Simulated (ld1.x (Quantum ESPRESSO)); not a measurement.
# A TM potential for chlorine, from input to tests, part 2 of 2

Task: generate the file, and judge it by its errors in other configurations, its logarithmic derivatives, its ghosts and its cutoff.

ld1.x (Quantum ESPRESSO) 7.5; LDA (PZ), scalar-relativistic. The steps go on from the part before.

## 3. Configuration tests

File Cl.test.in:

```
 &input
   title='Cl', zed=17., rel=1, dft='PZ', iswitch=2,
   config='[Ne] 3s2 3p5 3d-2'
 /
 &test
   file_pseudo='Cl.UPF', nconf=10,
   configts(1)='3s2 3p5',
   configts(2)='3s2 3p4',
   configts(3)='3s2 3p3',
   configts(4)='3s2 3p2',
   configts(5)='3s2 3p1',
   configts(6)='3s2 3p5.3',
   configts(7)='3s1 3p5',
   configts(8)='3s1 3p6',
   configts(9)='3s2 3p5', lsdts(9)=1,
   configts(10)='3s2 3p4', lsdts(10)=1
 /
```

On the command line:

```
$ ld1.x < Cl.test.in > Cl.test.out
```

Cl.test.out, the pseudopotential blocks:

```text
     ---------------------- Testing the pseudopotential ----------------------

     Cl
     scalar relativistic calculation

     atomic number is 17.00   valence charge is  7.00
     dft =PZ   lsd =0 sic =0 latt =0  beta=0.20 tr2=1.0E-14
     mesh =1157 r(mesh) = 101.16842 xmin = -7.00 dx = 0.01250

     n l     nl             e AE (Ry)        e PS (Ry)    De AE-PS (Ry)
     1 0     3S   1( 2.00)       -1.52098       -1.52096       -0.00002
     2 1     3P   1( 5.00)       -0.63983       -0.63982       -0.00001

     eps = 9.8E-15  iter = 19

     Etot =    -920.230930 Ry,    -460.115465 Ha,  -12520.379635 eV
     Etotps =   -53.107979 Ry,     -26.553990 Ha,    -722.570867 eV

     Ekin =      11.076032 Ry,       5.538016 Ha,     150.697091 eV
     Encl =     -57.850174 Ry,     -28.925087 Ha,    -787.091714 eV
     Ehrt =      25.281580 Ry,      12.640790 Ha,     343.973414 eV
     Ecxc =     -29.419072 Ry,     -14.709536 Ha,    -400.266866 eV
     (Ecc =     -23.061349 Ry,     -11.530674 Ha,    -313.765635 eV)
     Epseu=      -2.196345 Ry,      -1.098172 Ha,     -29.882793 eV

     ---------------------- End of pseudopotential test ----------------------

     ---------------------- Testing the pseudopotential ----------------------

     Cl
     scalar relativistic calculation

     atomic number is 17.00   valence charge is  7.00
     dft =PZ   lsd =0 sic =0 latt =0  beta=0.20 tr2=1.0E-14
     mesh =1157 r(mesh) = 101.16842 xmin = -7.00 dx = 0.01250

     n l     nl             e AE (Ry)        e PS (Ry)    De AE-PS (Ry)
     1 0     3S   1( 2.00)       -2.35650       -2.35500       -0.00151
     2 1     3P   1( 4.00)       -1.43407       -1.43290       -0.00117

     eps = 1.2E-15  iter = 14

     Etot =    -919.204028 Ry,    -459.602014 Ha,  -12506.407922 eV
     Etotps =   -52.081465 Ry,     -26.040733 Ha,    -708.604430 eV
     dEtot_ae =       1.026902 Ry
     dEtot_ps =       1.026514 Ry,   Delta E=       0.000388 Ry

     Ekin =      10.383387 Ry,       5.191693 Ha,     141.273171 eV
     Encl =     -51.516023 Ry,     -25.758012 Ha,    -700.911201 eV
     Ehrt =      19.842072 Ry,       9.921036 Ha,     269.965144 eV
     Ecxc =     -28.715094 Ry,     -14.357547 Ha,    -390.688751 eV
     (Ecc =     -23.061349 Ry,     -11.530674 Ha,    -313.765635 eV)
     Epseu=      -2.075807 Ry,      -1.037903 Ha,     -28.242792 eV

     ---------------------- End of pseudopotential test ----------------------

     ---------------------- Testing the pseudopotential ----------------------

     Cl
     scalar relativistic calculation

     atomic number is 17.00   valence charge is  7.00
     dft =PZ   lsd =0 sic =0 latt =0  beta=0.20 tr2=1.0E-14
     mesh =1157 r(mesh) = 101.16842 xmin = -7.00 dx = 0.01250

     n l     nl             e AE (Ry)        e PS (Ry)    De AE-PS (Ry)
     1 0     3S   1( 2.00)       -3.29786       -3.29338       -0.00448
     2 1     3P   1( 3.00)       -2.33468       -2.33076       -0.00392

     eps = 5.7E-17  iter = 12

     Etot =    -917.327770 Ry,    -458.663885 Ha,  -12480.880132 eV
     Etotps =   -50.207454 Ry,     -25.103727 Ha,    -683.107217 eV
     dEtot_ae =       2.903160 Ry
     dEtot_ps =       2.900525 Ry,   Delta E=       0.002635 Ry

     Ekin =       9.269656 Ry,       4.634828 Ha,     126.120088 eV
     Encl =     -44.325831 Ry,     -22.162916 Ha,    -603.083657 eV
     Ehrt =      14.594241 Ry,       7.297120 Ha,     198.564764 eV
     Ecxc =     -27.907453 Ry,     -13.953727 Ha,    -379.700248 eV
     (Ecc =     -23.061349 Ry,     -11.530674 Ha,    -313.765635 eV)
     Epseu=      -1.838066 Ry,      -0.919033 Ha,     -25.008165 eV

     ---------------------- End of pseudopotential test ----------------------

     ---------------------- Testing the pseudopotential ----------------------

     Cl
     scalar relativistic calculation

     atomic number is 17.00   valence charge is  7.00
     dft =PZ   lsd =0 sic =0 latt =0  beta=0.20 tr2=1.0E-14
     mesh =1157 r(mesh) = 101.16842 xmin = -7.00 dx = 0.01250

     n l     nl             e AE (Ry)        e PS (Ry)    De AE-PS (Ry)
     1 0     3S   1( 2.00)       -4.32494       -4.31591       -0.00903  !
     2 1     3P   1( 2.00)       -3.32330       -3.31466       -0.00864  !

     eps = 3.7E-16  iter =  9

     Etot =    -914.505764 Ry,    -457.252882 Ha,  -12442.484780 eV
     Etotps =   -47.391357 Ry,     -23.695678 Ha,    -644.792257 eV
     dEtot_ae =       5.725166 Ry
     dEtot_ps =       5.716622 Ry,   Delta E=       0.008544 Ry

     Ekin =       7.728269 Ry,       3.864135 Ha,     105.148456 eV
     Encl =     -36.492123 Ry,     -18.246062 Ha,    -496.500633 eV
     Ehrt =       9.849375 Ry,       4.924687 Ha,     134.007569 eV
     Ecxc =     -27.029908 Ry,     -13.514954 Ha,    -367.760636 eV
     (Ecc =     -23.061349 Ry,     -11.530674 Ha,    -313.765635 eV)
     Epseu=      -1.446969 Ry,      -0.723484 Ha,     -19.687013 eV

     ---------------------- End of pseudopotential test ----------------------

     ---------------------- Testing the pseudopotential ----------------------

     Cl
     scalar relativistic calculation

     atomic number is 17.00   valence charge is  7.00
     dft =PZ   lsd =0 sic =0 latt =0  beta=0.20 tr2=1.0E-14
     mesh =1157 r(mesh) = 101.16842 xmin = -7.00 dx = 0.01250

     n l     nl             e AE (Ry)        e PS (Ry)    De AE-PS (Ry)
     1 0     3S   1( 2.00)       -5.42404       -5.40931       -0.01473  !
     2 1     3P   1( 1.00)       -4.38710       -4.37180       -0.01530  !

     eps = 4.4E-18  iter =  9

     Etot =    -910.656609 Ry,    -455.328305 Ha,  -12390.114366 eV
     Etotps =   -43.553765 Ry,     -21.776883 Ha,    -592.579166 eV
     dEtot_ae =       9.574321 Ry
     dEtot_ps =       9.554214 Ry,   Delta E=       0.020107 Ry

     Ekin =       5.748453 Ry,       2.874227 Ha,      78.211688 eV
     Encl =     -28.175049 Ry,     -14.087524 Ha,    -383.341070 eV
     Ehrt =       5.837852 Ry,       2.918926 Ha,      79.428016 eV
     Ecxc =     -26.109510 Ry,     -13.054755 Ha,    -355.237977 eV
     (Ecc =     -23.061349 Ry,     -11.530674 Ha,    -313.765635 eV)
     Epseu=      -0.855511 Ry,      -0.427756 Ha,     -11.639823 eV

     ---------------------- End of pseudopotential test ----------------------

     ---------------------- Testing the pseudopotential ----------------------

     Cl
     scalar relativistic calculation

     atomic number is 17.00   valence charge is  7.00
     dft =PZ   lsd =0 sic =0 latt =0  beta=0.20 tr2=1.0E-14
     mesh =1157 r(mesh) = 101.16842 xmin = -7.00 dx = 0.01250

     n l     nl             e AE (Ry)        e PS (Ry)    De AE-PS (Ry)
     1 0     3S   1( 2.00)       -1.29614       -1.29633        0.00019
     2 1     3P   1( 5.30)       -0.42695       -0.42706        0.00011

     eps = 5.6E-15  iter = 17

     Etot =    -920.390592 Ry,    -460.195296 Ha,  -12522.551944 eV
     Etotps =   -53.267672 Ry,     -26.633836 Ha,    -724.743597 eV
     dEtot_ae =      -0.159662 Ry
     dEtot_ps =      -0.159693 Ry,   Delta E=       0.000031 Ry

     Ekin =      11.202230 Ry,       5.601115 Ha,     152.414102 eV
     Encl =     -59.535595 Ry,     -29.767798 Ha,    -810.023042 eV
     Ehrt =      26.882454 Ry,      13.441227 Ha,     365.754419 eV
     Ecxc =     -29.602679 Ry,     -14.801339 Ha,    -402.764964 eV
     (Ecc =     -23.061349 Ry,     -11.530674 Ha,    -313.765635 eV)
     Epseu=      -2.214081 Ry,      -1.107041 Ha,     -30.124112 eV

     ---------------------- End of pseudopotential test ----------------------

     ---------------------- Testing the pseudopotential ----------------------

     Cl
     scalar relativistic calculation

     atomic number is 17.00   valence charge is  7.00
     dft =PZ   lsd =0 sic =0 latt =0  beta=0.20 tr2=1.0E-14
     mesh =1157 r(mesh) = 101.16842 xmin = -7.00 dx = 0.01250

     n l     nl             e AE (Ry)        e PS (Ry)    De AE-PS (Ry)
     1 0     3S   1( 1.00)       -2.40330       -2.40212       -0.00118
     2 1     3P   1( 5.00)       -1.47445       -1.47304       -0.00140

     eps = 8.1E-15  iter = 15

     Etot =    -918.278374 Ry,    -459.139187 Ha,  -12493.813763 eV
     Etotps =   -51.155867 Ry,     -25.577934 Ha,    -696.011029 eV
     dEtot_ae =       1.952556 Ry
     dEtot_ps =       1.952112 Ry,   Delta E=       0.000443 Ry

     Ekin =      11.323643 Ry,       5.661821 Ha,     154.066010 eV
     Encl =     -50.775138 Ry,     -25.387569 Ha,    -690.830952 eV
     Ehrt =      19.577340 Ry,       9.788670 Ha,     266.363284 eV
     Ecxc =     -28.596907 Ry,     -14.298454 Ha,    -389.080746 eV
     (Ecc =     -23.061349 Ry,     -11.530674 Ha,    -313.765635 eV)
     Epseu=      -2.684805 Ry,      -1.342402 Ha,     -36.528626 eV

     ---------------------- End of pseudopotential test ----------------------

     ---------------------- Testing the pseudopotential ----------------------

     Cl
     scalar relativistic calculation

     atomic number is 17.00   valence charge is  7.00
     dft =PZ   lsd =0 sic =0 latt =0  beta=0.20 tr2=1.0E-14
     mesh =1157 r(mesh) = 101.16842 xmin = -7.00 dx = 0.01250

     n l     nl             e AE (Ry)        e PS (Ry)    De AE-PS (Ry)
     1 0     3S   1( 1.00)       -1.56889       -1.56904        0.00015
     2 1     3P   1( 6.00)       -0.67904       -0.67876       -0.00028

     eps = 1.1E-15  iter = 24

     Etot =    -919.345387 Ry,    -459.672693 Ha,  -12508.331203 eV
     Etotps =   -52.222221 Ry,     -26.111110 Ha,    -710.519508 eV
     dEtot_ae =       0.885543 Ry
     dEtot_ps =       0.885759 Ry,   Delta E=      -0.000215 Ry

     Ekin =      11.962890 Ry,       5.981445 Ha,     162.763412 eV
     Encl =     -57.108562 Ry,     -28.554281 Ha,    -777.001565 eV
     Ehrt =      24.981279 Ry,      12.490639 Ha,     339.887612 eV
     Ecxc =     -29.303794 Ry,     -14.651897 Ha,    -398.698431 eV
     (Ecc =     -23.061349 Ry,     -11.530674 Ha,    -313.765635 eV)
     Epseu=      -2.754034 Ry,      -1.377017 Ha,     -37.470537 eV

     ---------------------- End of pseudopotential test ----------------------

     ---------------------- Testing the pseudopotential ----------------------

     Cl
     scalar relativistic calculation

     atomic number is 17.00   valence charge is  7.00
     dft =PZ   lsd =1 sic =0 latt =0  beta=0.20 tr2=1.0E-14
     mesh =1157 r(mesh) = 101.16842 xmin = -7.00 dx = 0.01250

     n l     nl             e AE (Ry)        e PS (Ry)    De AE-PS (Ry)
     1 0     3S   1( 1.00)       -1.54928       -1.54940        0.00012
     2 1     3P   1( 3.00)       -0.66499       -0.66518        0.00019
     1 0     3S   2( 1.00)       -1.48747       -1.48728       -0.00019
     2 1     3P   2( 2.00)       -0.61024       -0.61000       -0.00024

     eps = 4.4E-15  iter = 20

     Etot =    -920.244599 Ry,    -460.122300 Ha,  -12520.565618 eV
     Etotps =   -53.121758 Ry,     -26.560879 Ha,    -722.758334 eV
     dEtot_ae =      -0.013670 Ry
     dEtot_ps =      -0.013779 Ry,   Delta E=       0.000109 Ry

     Ekin =      11.083793 Ry,       5.541897 Ha,     150.802688 eV
     Encl =     -57.863836 Ry,     -28.931918 Ha,    -787.277602 eV
     Ehrt =      25.291048 Ry,      12.645524 Ha,     344.102234 eV
     Ecxc =     -29.435467 Ry,     -14.717734 Ha,    -400.489931 eV
     (Ecc =     -23.061349 Ry,     -11.530674 Ha,    -313.765635 eV)
     Epseu=      -2.197295 Ry,      -1.098648 Ha,     -29.895724 eV

     ---------------------- End of pseudopotential test ----------------------

     ---------------------- Testing the pseudopotential ----------------------

     Cl
     scalar relativistic calculation

     atomic number is 17.00   valence charge is  7.00
     dft =PZ   lsd =1 sic =0 latt =0  beta=0.20 tr2=1.0E-14
     mesh =1157 r(mesh) = 101.16842 xmin = -7.00 dx = 0.01250

     n l     nl             e AE (Ry)        e PS (Ry)    De AE-PS (Ry)
     1 0     3S   1( 1.00)       -2.41572       -2.41445       -0.00126
     2 1     3P   1( 3.00)       -1.48859       -1.48787       -0.00072
     1 0     3S   2( 1.00)       -2.27347       -2.27171       -0.00176
     2 1     3P   2( 1.00)       -1.35817       -1.35649       -0.00167

     eps = 1.3E-15  iter = 14

     Etot =    -919.268705 Ry,    -459.634353 Ha,  -12507.287899 eV
     Etotps =   -52.146623 Ry,     -26.073311 Ha,    -709.490947 eV
     dEtot_ae =       0.962225 Ry
     dEtot_ps =       0.961356 Ry,   Delta E=       0.000868 Ry

     Ekin =      10.417098 Ry,       5.208549 Ha,     141.731839 eV
     Encl =     -51.569019 Ry,     -25.784509 Ha,    -701.632245 eV
     Ehrt =      19.874619 Ry,       9.937310 Ha,     270.407974 eV
     Ecxc =     -28.790041 Ry,     -14.395021 Ha,    -391.708467 eV
     (Ecc =     -23.061349 Ry,     -11.530674 Ha,    -313.765635 eV)
     Epseu=      -2.079280 Ry,      -1.039640 Ha,     -28.290048 eV

     ---------------------- End of pseudopotential test ----------------------
```

Energies count from the reference configuration 3s2 3p5; the error is all-electron less pseudo. Spin-polarised rows fill open shells by Hund's rule and count from the unpolarised reference.

| valence configuration | charge | ΔE all-electron (eV) | error AE − PS (meV) |
| --- | --- | --- | --- |
| 3s2 3p4 | +1 | 13.972 | +5.3 |
| 3s2 3p3 | +2 | 39.500 | +36 |
| 3s2 3p2 | +3 | 77.895 | +116 |
| 3s2 3p1 | +4 | 130.265 | +274 |
| 3s2 3p5.3 | -0.3 | -2.172 | +0.4 |
| 3s1 3p5 | +1 | 26.566 | +6.0 |
| 3s1 3p6 | 0 | 12.048 | -2.9 |
| 3s2 3p5 (spin-polarised) | 0 | -0.186 | +1.5 |
| 3s2 3p4 (spin-polarised) | +1 | 13.092 | +12 |

## 4. Logarithmic derivatives

Taken from the files of the generation run. The phase is arctan(r·u′/u) with u = r·R, unwrapped, with energies in Ry. A pole is an energy at which the radial function vanishes at the test radius. The pseudo phase is shifted by a multiple of π to meet the all-electron one at the reference energy. Levels narrower than the energy grid can be missing from the poles. The last column is the largest difference on the grid between −1 and +1 Ry.

```tsv
channel	radius (bohr)	reference (Ry)	poles AE	poles PS	window around the reference with phases within 0.05 rad (Ry)	largest difference near zero (rad)
s	1.75	-1.52	0.95	0.84	below 2.9	0.010
p	1.75	-0.64	2.25	2.13	below 4.7	0.004
d	1.75	0.25	3.60	3.67	the whole range	0.001
```

Phases (rad) along the scan:

| E (Ry) | s AE | s PS | p AE | p PS |
| --- | --- | --- | --- | --- |
| -4.00 | 1.095 | 1.091 | 1.206 | 1.204 |
| -3.52 | 0.997 | 0.993 | 1.165 | 1.163 |
| -3.04 | 0.831 | 0.825 | 1.108 | 1.105 |
| -2.56 | 0.507 | 0.501 | 1.023 | 1.021 |
| -2.08 | -0.109 | -0.112 | 0.887 | 0.884 |
| -1.60 | -0.770 | -0.770 | 0.640 | 0.637 |
| -1.12 | -1.137 | -1.137 | 0.164 | 0.162 |
| -0.64 | -1.323 | -1.326 | -0.509 | -0.509 |
| -0.16 | -1.432 | -1.437 | -0.985 | -0.986 |
| 0.32 | -1.504 | -1.511 | -1.234 | -1.236 |
| 0.80 | -1.556 | -1.567 | -1.373 | -1.377 |
| 1.28 | -1.598 | -1.612 | -1.461 | -1.467 |
| 1.76 | -1.633 | -1.653 | -1.523 | -1.531 |
| 2.24 | -1.664 | -1.692 | -1.570 | -1.581 |
| 2.72 | -1.693 | -1.735 | -1.609 | -1.623 |
| 3.20 | -1.723 | -1.786 | -1.644 | -1.662 |
| 3.68 | -1.753 | -1.855 | -1.676 | -1.701 |
| 4.16 | -1.787 | -1.964 | -1.707 | -1.742 |
| 4.64 | -1.826 | -2.186 | -1.740 | -1.788 |

## 5. Plane-wave convergence, by spherical Bessel functions

A separate test, outside the generator: the pseudo-atom's Hamiltonian at the reference potential is diagonalised in spherical Bessel functions j_l(qr) that vanish at 20 bohr, with q² up to the cutoff.

All-electron valence levels (Ry): 3p -0.6398, 3s -1.5210. The lowest levels of each channel (Ry) by cutoff; the last column sums, over occupied levels, occupation times the distance from the level at 400 Ry. A positive value at high cutoff is not a bound level.

| cutoff (Ry) | p #1 | d #1 | s #1 | f #1 | Σ f·Δε (mRy) |
| --- | --- | --- | --- | --- | --- |
| 8 | -0.5749 | 0.0757 | -1.2015 | 0.1195 | 963.5 |
| 18 | -0.6333 | 0.0756 | -1.3573 | 0.1195 | 359.7 |
| 35 | -0.6335 | 0.0755 | -1.3757 | 0.1195 | 322.1 |
| 55 | -0.6358 | 0.0754 | -1.4554 | 0.1195 | 151.0 |
| 80 | -0.6392 | 0.0754 | -1.5092 | 0.1195 | 26.5 |
| 120 | -0.6395 | 0.0754 | -1.5156 | 0.1195 | 11.9 |
| 140 | -0.6397 | 0.0754 | -1.5178 | 0.1195 | 6.7 |
| 200 | -0.6398 | 0.0754 | -1.5198 | 0.1195 | 2.3 |
| 260 | -0.6398 | 0.0754 | -1.5204 | 0.1195 | 0.8 |
| 350 | -0.6398 | 0.0754 | -1.5207 | 0.1195 | 0.4 |
| 400 | -0.6398 | 0.0754 | -1.5208 | 0.1195 | 0.0 |

The sum stays within 10 mRy from 140 Ry and within 1 mRy from 260 Ry. The sum leaves out empty levels, which can need more. Ghost test: no level below the all-electron spectrum of its channel (p, d, s, f tested).

## 6. Outcome

This closing draws on all 2 parts.

| quantity | value |
| --- | --- |
| cutoffs for 10 and 1 mRy, occupied levels | 140 Ry and 260 Ry |
| bound ghosts | none found |
| largest test error (AE − PS), unpolarised tests | +274 meV, for 3s2 3p1 |
| largest phase difference near zero energy, channels read | 0.010 rad |

What this shows: By total energies transferability is fair for so large an energy: the largest error is 274 meV on 130.3 eV, for 3s2 3p1. That test lies far up in energy; among those under 40 eV, nearer to bonding, the largest error is 36 meV. The potential is very hard: the looser tolerance needs 140 Ry. The slowest occupied level is 3s: taken alone it needs 230 Ry to come within 1 mRy, against 80 Ry for 3p. No bound ghost shows below the valence levels. Near zero energy the phases of the channels with partial waves agree within 0.010 rad. These are tests on the free atom; a crystal test is still owed.

The run behind this took 1 s on one thread (processor not recorded).
